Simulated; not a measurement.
**GeH3S (doublet): trial inputs and their diagnosis at distance Ge1–S2 = 6.031 Å**

2 inputs are run for GeH3S (doublet) as typed; the log has to tell whether the result can be used and what must change.

Method: the settings change from run to run; program: unnamed code, Gaussian basis.

17 further runs of the same task are left out: 2 for a mislabelled method, 11 that didn't finish, 4 set aside as unsound or not needed.

### Step 1. The geometry

The geometry derives from a PBE0/def2-TZVP stationary point (not a proven minimum). One bond is set to the value named and the two fragments are kept rigid. No spin-orbit coupling is included. 

5 atoms, charge 0, spin multiplicity 2.

Atoms are counted from 1 here; the program's logs count them from 0.

Bond lengths: Ge1–H3 1.550 Å, Ge1–H4 1.545 Å, S2–H5 1.343 Å. Angles: H3–Ge1–H4 110.8°.

### Step 2. Try 1

in.yaml reads:

```yaml
crystal:
  periodic: [false, false, false]
  atoms:
    - {symbol: Ge, position_ang: [0.338543, -0.125949, 2.247802]}
    - {symbol: S, position_ang: [0.114209, -0.377437, -3.773775]}
    - {symbol: H, position_ang: [-0.542218, 1.046948, 2.749146]}
    - {symbol: H, position_ang: [-0.234868, -1.482015, 2.717711]}
    - {symbol: H, position_ang: [0.324333, 0.938455, -3.940884]}
basis:
  gaussian: {orbitals: cc-pVDZ}
magnetization: {spin_polarized: false, initial_magnetization: 1}
hamiltonian: {xc: r2scan}
correlation: {method: sc_nevpt2, electrons: outside_noble_gas, active_space: {window: {electrons: 3, orbitals: 3}}}
```

Command:

```bash
$ dft run in.yaml --threads 1 --pin off --events-out ev --progress --plain --max-ram 2393MiB
```

Log:

```text
Error: invalid value for `correlation.active_space`: it starts from restricted Hartree–Fock orbitals; set hamiltonian.xc: hf without magnetization.spin_polarized
```

Run time: 0.03 s. Hardware: 1 thread of Arm Neoverse V1, shared host.

**Diagnosis.** The run was refused. An active space is asked on a functional's orbitals. Fix: start from Hartree-Fock.

### Step 3. Try 2

in.yaml reads:

```yaml
crystal:
  periodic: [false, false, false]
  atoms:
    - {symbol: Ge, position_ang: [0.338543, -0.125949, 2.247802]}
    - {symbol: S, position_ang: [0.114209, -0.377437, -3.773775]}
    - {symbol: H, position_ang: [-0.542218, 1.046948, 2.749146]}
    - {symbol: H, position_ang: [-0.234868, -1.482015, 2.717711]}
    - {symbol: H, position_ang: [0.324333, 0.938455, -3.940884]}
basis:
  gaussian: {orbitals: STO-3G}
magnetization: {spin_polarized: false, initial_magnetization: 2}
correlation: {method: bccd_t, electrons: all, diis_vectors: 1}
```

The command is unchanged.

Log:

```text
Error: a molecule whose nuclei and cores have a total charge of 51 cannot have a net charge of 0 together with 2 unpaired electrons
```

Run time: 0.03 s. Hardware: 1 thread of Arm Neoverse V1, shared host.

Diagnosis: The run was refused. The number of unpaired electrons doesn't fit the electron count. Fix: make charge and initial_magnetization agree.

### Step 4. Summary

```csv
try,level,ended,cause,time
1,"NEVPT2(3,3)/cc-pVDZ",refused,an active space is asked on a functional's orbitals,0.03 s
2,BCCD(T) on ROHF/STO-3G,refused,the number of unpaired electrons doesn't fit the electron count,0.03 s
```

2 refused.
